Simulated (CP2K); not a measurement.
# PBE/def2-SVPD run of CHBrClF (bromochlorofluoromethane)

What is the vertical singlet–triplet gap of CHBrClF (bromochlorofluoromethane) at PBE/def2-SVPD? 

The calculation is run with CP2K 2026.2.

### 1 The structure to begin with

The species is CHBrClF (5 atoms), meant as a singlet with charge 0. SMILES: `FC(Cl)Br`. The coordinates come from a PBE0-D4/def2-TZVP relaxation.

Bond lengths: F1–C2 1.339 Å, C2–Cl3 1.753 Å, C2–Br4 1.934 Å, C2–H5 1.087 Å. Angles: F1–C2–Cl3 109.8°, F1–C2–Br4 109.3°, Cl3–C2–Br4 111.8°, F1–C2–H5 109.9°, Cl3–C2–H5 108.8°, Br4–C2–H5 107.2°.

### 2 The energy at PBE/def2-SVPD

molecule.xyz

```xyz
5

F     -0.468900     0.166900     1.292700
C      0.049600     0.103800     0.059700
Cl     1.396100    -1.018300     0.038800
Br    -1.333700    -0.411000    -1.190000
H      0.406800     1.084900    -0.242500
```

calc.inp

```
&GLOBAL
 PROJECT_NAME calc
 RUN_TYPE ENERGY
 PRINT_LEVEL MEDIUM
&END GLOBAL

&FORCE_EVAL
 METHOD Quickstep
 &DFT
  BASIS_SET_FILE_NAME ./def2_svpd.basis
  POTENTIAL_FILE_NAME POTENTIAL
  ! Quickstep
  &QS
   METHOD GAPW
   EPS_DEFAULT 1.0E-10
  &END QS
  &MGRID
   CUTOFF 280
   REL_CUTOFF 50
   NGRIDS 4
  &END MGRID
  ! cluster boundary conditions
  &POISSON
   PERIODIC NONE
   POISSON_SOLVER MULTIPOLE
  &END POISSON
  ! self-consistent field
  &SCF
   SCF_GUESS ATOMIC
   EPS_SCF 5.0E-07
   MAX_SCF 40
   &OT
    MINIMIZER DIIS
    PRECONDITIONER FULL_ALL
   &END OT
   &OUTER_SCF
    EPS_SCF 5.0E-07
    MAX_SCF 6
   &END OUTER_SCF
  &END SCF
  &XC
   &XC_FUNCTIONAL
    &GGA_X_PBE
    &END GGA_X_PBE
    &GGA_C_PBE
    &END GGA_C_PBE
   &END XC_FUNCTIONAL
  &END XC
  &PRINT
   &MOMENTS
    PERIODIC F
    REFERENCE COM
    MAX_MOMENT 1
   &END MOMENTS
   &MO_CUBES
    NLUMO 3
    NHOMO -1
    WRITE_CUBE F
   &END MO_CUBES
   &LOWDIN ON
   &END LOWDIN
   &HIRSHFELD OFF
   &END HIRSHFELD
   &MO_MOLDEN ON
    NDIGITS 8
    NLUMO 3
   &END MO_MOLDEN
  &END PRINT
 &END DFT
 &SUBSYS
  ! vacuum box
  &CELL
   ABC 11.3 10.7 11.1
   PERIODIC NONE
  &END CELL
  &TOPOLOGY
   COORD_FILE_NAME molecule.xyz
   COORD_FILE_FORMAT XYZ
   &CENTER_COORDINATES
   &END CENTER_COORDINATES
  &END TOPOLOGY
  &KIND F
   BASIS_SET def2-SVPD
   POTENTIAL ALL
   LEBEDEV_GRID 194
   RADIAL_GRID 100
  &END KIND
  &KIND C
   BASIS_SET def2-SVPD
   POTENTIAL ALL
   LEBEDEV_GRID 194
   RADIAL_GRID 100
  &END KIND
  &KIND Cl
   BASIS_SET def2-SVPD
   POTENTIAL ALL
   LEBEDEV_GRID 194
   RADIAL_GRID 100
  &END KIND
  &KIND Br
   BASIS_SET def2-SVPD
   POTENTIAL ALL
   LEBEDEV_GRID 194
   RADIAL_GRID 100
  &END KIND
  &KIND H
   BASIS_SET def2-SVPD
   POTENTIAL ALL
   LEBEDEV_GRID 194
   RADIAL_GRID 100
  &END KIND
 &END SUBSYS
&END FORCE_EVAL
```

Command:

```console
$ OMP_NUM_THREADS=1 cp2k.psmp -i calc.inp > calc.out 2>&1
```

Log:

```text
CP2K| version string:                                       CP2K version 2026.2
[...]
 GLOBAL| Method name                                                        CP2K
[...]
 GLOBAL| Run type                                                         ENERGY
[...]
 DFT| Spin restricted Kohn-Sham (RKS) calculation                            RKS
 DFT| Multiplicity                                                             1
[...]
 DFT| Charge                                                                   0
[...]
 FUNCTIONAL| GGA_X_PBE:
[...]
 FUNCTIONAL| GGA_C_PBE:
[...]
 QS| Method:                                                                GAPW
[...]
 QS| Density cutoff [a.u.]:                                                140.0
[...]
 QS| Relative density cutoff [a.u.]:                                        25.0
[...]
                             - Atoms:                                          5
[...]
                             - Spherical basis functions:                    119
[...]
 Number of electrons:                                                         68
[...]
     1 OT DIIS     0.15E+00    1.4     0.51121700     -3053.1274919678 -3.05E+03
[...]
    10 OT DIIS     0.15E+00    1.5     0.00000012     -3171.6376332573 -8.42E-09
  *** SCF run converged in    10 steps ***
[...]
  Overlap energy of the core charge distribution:               0.00000110669190
  Self energy of the core charge distribution:              -1025.06127650542976
  Core Hamiltonian energy:                                  -2351.74528587173927
  Hartree energy:                                             222.11572462730268
  Exchange-correlation energy:                                -26.86489186927575
[...]
 WARNING : did not converge in ot_eigensolver
 number of iterations          299  exceeded maximum
 current gradient / target gradient   1.4757050814081285E-004  /    1.0000000000000001E-005
[...]
                     Mulliken Population Analysis
 #  Atom  Element  Kind  Atomic population                           Net charge
       1     F        1          9.305619                             -0.305619
       2     C        2          5.433621                              0.566379
       3     Cl       3         17.283261                             -0.283261
       4     Br       4         35.044067                             -0.044067
       5     H        5          0.933433                              0.066567
 # Total charge                             68.000000                 -0.000000
[...]
  Dipole moment [Debye]
    X=  0.4396328E+00 Y=  0.9701572E+00 Z= -0.4269422E+00  Total=      1.1475023
[...]
 WARNING : did not converge in ot_eigensolver
 number of iterations          299  exceeded maximum
 current gradient / target gradient   1.4757050645348304E-004  /    1.0000000000000001E-005
[...]
 HOMO - LUMO gap [eV] :    5.238375
 ENERGY| Total FORCE_EVAL ( QS ) energy [hartree]          -3171.637633257341349
[...]
```

Wall time 77 s (1 thread of Arm Neoverse V1, shared host); peak memory 0.75 GiB.

### 3 The triplet, same level

molecule.inp

```
&GLOBAL
   PROJECT molecule
   RUN_TYPE ENERGY
   PRINT_LEVEL MEDIUM
&END GLOBAL

&FORCE_EVAL
   METHOD QUICKSTEP
   &DFT
      BASIS_SET_FILE_NAME ./def2_svpd.basis
      POTENTIAL_FILE_NAME POTENTIAL
      MULTIPLICITY 3
      SPIN_POLARIZED T
      &QS
         METHOD GAPW
         EPS_DEFAULT 1.0E-10
      &END QS
      &MGRID
         CUTOFF 280
         REL_CUTOFF 50
         NGRIDS 4
      &END MGRID
      &POISSON
         PERIODIC NONE
         POISSON_SOLVER MULTIPOLE
      &END POISSON
      &SCF
         SCF_GUESS ATOMIC
         EPS_SCF 1.0E-05
         MAX_SCF 40
         &OT
            MINIMIZER DIIS
            PRECONDITIONER FULL_ALL
         &END OT
         &OUTER_SCF
            EPS_SCF 1.0E-05
            MAX_SCF 2
         &END OUTER_SCF
      &END SCF
      &XC
         &XC_FUNCTIONAL
            &GGA_X_PBE
            &END GGA_X_PBE
            &GGA_C_PBE
            &END GGA_C_PBE
         &END XC_FUNCTIONAL
      &END XC
      &PRINT
         &MOMENTS
            PERIODIC F
            REFERENCE COM
            MAX_MOMENT 1
         &END MOMENTS
         &MO_CUBES
            NLUMO 2
            NHOMO -1
            WRITE_CUBE F
         &END MO_CUBES
         &LOWDIN ON
         &END LOWDIN
         &HIRSHFELD OFF
         &END HIRSHFELD
      &END PRINT
   &END DFT
   &SUBSYS
      &CELL
         ABC 11.3 10.7 11.1
         PERIODIC NONE
      &END CELL
      &COORD
         UNIT bohr
         F     -0.8860926     0.3153953     2.4428490
         C      0.0937304     0.1961536     0.1128166
         Cl     2.6382466    -1.9243081     0.0733214
         Br    -2.5203277    -0.7766774    -2.2487741
         H      0.7687406     2.0501639    -0.4582586
      &END COORD
      &TOPOLOGY
         &CENTER_COORDINATES
         &END CENTER_COORDINATES
      &END TOPOLOGY
      &KIND F
         BASIS_SET def2-SVPD
         POTENTIAL ALL
         LEBEDEV_GRID 194
         RADIAL_GRID 100
      &END KIND
      &KIND C
         BASIS_SET def2-SVPD
         POTENTIAL ALL
         LEBEDEV_GRID 194
         RADIAL_GRID 100
      &END KIND
      &KIND Cl
         BASIS_SET def2-SVPD
         POTENTIAL ALL
         LEBEDEV_GRID 194
         RADIAL_GRID 100
      &END KIND
      &KIND Br
         BASIS_SET def2-SVPD
         POTENTIAL ALL
         LEBEDEV_GRID 194
         RADIAL_GRID 100
      &END KIND
      &KIND H
         BASIS_SET def2-SVPD
         POTENTIAL ALL
         LEBEDEV_GRID 194
         RADIAL_GRID 100
      &END KIND
   &END SUBSYS
&END FORCE_EVAL
```

Command:

```console
$ OMP_NUM_THREADS=1 cp2k.psmp molecule.inp > molecule.out
```

Log, shortened:

```text
CP2K| version string:                                       CP2K version 2026.2
[...]
 GLOBAL| Method name                                                        CP2K
[...]
 GLOBAL| Run type                                                         ENERGY
[...]
 DFT| Spin unrestricted (spin-polarized) Kohn-Sham calculation               UKS
 DFT| Multiplicity                                                             3
[...]
 DFT| Charge                                                                   0
[...]
 FUNCTIONAL| GGA_X_PBE:
[...]
 FUNCTIONAL| GGA_C_PBE:
[...]
 QS| Method:                                                                GAPW
[...]
 QS| Density cutoff [a.u.]:                                                140.0
[...]
 QS| Relative density cutoff [a.u.]:                                        25.0
[...]
                             - Atoms:                                          5
[...]
                             - Spherical basis functions:                    119
[...]
 Number of electrons:                                                         35
[...]
     1 OT DIIS     0.15E+00    2.6     0.24797654     -3060.6067812767 -3.06E+03
[...]
    31 OT DIIS     0.15E+00    2.7     0.00000855     -3171.4464866425 -9.18E-07
  *** SCF run converged in    31 steps ***
[...]
  Overlap energy of the core charge distribution:               0.00000110669211
  Self energy of the core charge distribution:              -1025.06127650542976
  Core Hamiltonian energy:                                  -2351.51069537023750
  Hartree energy:                                             222.04260078905054
  Exchange-correlation energy:                                -26.87894036636985
[...]
                     Mulliken Population Analysis
 #  Atom  Element  Kind  Atomic population (alpha,beta) Net charge  Spin moment
       1     F        1         4.664517     4.662525    -0.327042     0.001992
       2     C        2         2.935483     2.538029     0.526488     0.397454
       3     Cl       3         8.823717     8.444489    -0.268206     0.379228
       4     Br       4        18.125279    16.886300    -0.011579     1.238978
       5     H        5         0.451005     0.468656     0.080339    -0.017652
[...]
  Dipole moment [Debye]
    X=  0.6571522E+00 Y=  0.9015946E+00 Z= -0.2068783E+00  Total=      1.1346896
[...]
 HOMO - LUMO gap [eV] :    0.215756
 ENERGY| Total FORCE_EVAL ( QS ) energy [hartree]          -3171.446486642510536
[...]
```

Wall time 3.3 min (1 thread of Arm Neoverse V1, shared host); peak memory 0.93 GiB.

### 4 Summary of results

Level: PBE/def2-SVPD.

```
                                        quantity           value
                           singlet: total energy  -3171.63763 Eh
                          singlet: dipole moment          1.15 D
                            singlet: HOMO energy        -7.35 eV
                            singlet: LUMO energy        -2.11 eV
                          singlet: HOMO–LUMO gap         5.24 eV
                           triplet: total energy  -3171.44649 Eh
                          triplet: dipole moment          1.13 D
     triplet: HOMO energy (highest over α and β)        -2.42 eV
                                   triplet: ⟨S²⟩           2.002
vertical energy of the triplet above the singlet        5.201 eV
```

What this shows: At this shape the triplet lies 5.20 eV (120 kcal/mol) above the singlet.
